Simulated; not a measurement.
# ZnMo2Se2S2: the cost of one run

Method: DFT PBE+D3(BJ), scalar-relativistic, plane waves, PAW.

1 further run of the same task is left out (set aside as unsound or not needed).

### 1 The starting structure

Symmetry: P-3m1, No. 164, trigonal system. The conventional cell has a = 3.219 Å, b = 3.219 Å, c = 12.476 Å, α = 90.00°, β = 90.00°, γ = 120.00°. Mo (site symmetry 3m) is surrounded by 3 S at 2.41 Å and 3 Se at 2.52 Å. Se (site symmetry 3m) is surrounded by 3 Mo at 2.52 Å. S (site symmetry 3m) has 3 Mo at 2.41 Å as nearest neighbours.

As a file:

```
Mo Se S
1.0
     3.21919    0.00000    0.00000
    -1.60960    2.78790    0.00000
     0.00000    0.00000   12.47551
Mo Se S
2 2 2
Direct
  0.00000 0.00000 0.26340
  0.00000 0.00000 0.73660
  0.66667 0.33333 0.87330
  0.33333 0.66667 0.12670
  0.33333 0.66667 0.38590
  0.66667 0.33333 0.61410
```

It goes back to an entry of the Materials Project, which need not be the stable form.

It is the result of an earlier relaxation at this level (volume 18.66 Å³/atom; gap on the mesh: 0.60 eV).

Its energy, with the smearing taken to zero, is -22661.5400 eV for the 6-atom cell on a 12×12×4 mesh; differences below count from it.

### 2 Case: 1 Zn put on empty site 1 in one host cell

The empty site lies 2.34 Å from the nearest host atom; the cell of 1 host cell is widened for the start only if the site is tight.

The cell holds 2 Mo, 2 Se, 2 S, 1 Zn: a = 3.219 Å, b = 3.219 Å, c = 12.476 Å, α = 90.00°, β = 90.00°, γ = 120.00°.

### 3 Quick check of gap, pressure and forces

Contents of input.yaml:

```yaml
crystal:
  lattice:
    - [3.2191937516, 0.0, 0.0]
    - [-1.6095968758, 2.7879035686, 0.0]
    - [0.0, 0.0, 12.4755149271]
  atoms:
    - { symbol: Mo, position: [0.0, 0.0, 0.2633965087], spin: 1.0 }
    - { symbol: Mo, position: [0.0, 0.0, 0.7366034913], spin: 1.0 }
    - { symbol: Se, position: [0.6666666667, 0.3333333333, 0.8733019511] }
    - { symbol: Se, position: [0.3333333333, 0.6666666667, 0.1266980489] }
    - { symbol: S, position: [0.3333333333, 0.6666666667, 0.3859034751] }
    - { symbol: S, position: [0.6666666667, 0.3333333333, 0.6140965249] }
    - { symbol: Zn, position: [0.0, 0.0, 0.5] }
basis:
  ecutwfc: 420
kpoints:
  mp_grid: { grid: [6, 6, 2] }
hamiltonian:
  xc: pbe
  dispersion: d3bj
scf:
  occupations: { method: gaussian, width: 0.1 }
  lower_state_search: "off"
output:
  forces: true
  stress: true
  eigenvalues: true
  populations: true
magnetization:
  spin_polarized: true
```

Run with:

```
> dft run input.yaml --threads 2 --pin off --max-ram 5120MiB --backend cpu --events-out ev --progress --plain --runs-dir out
```

Q: Estimate wall time and peak memory on 2 threads of Arm Neoverse V2, shared host.

About 9.4 s, with a peak of 0.51 GiB.
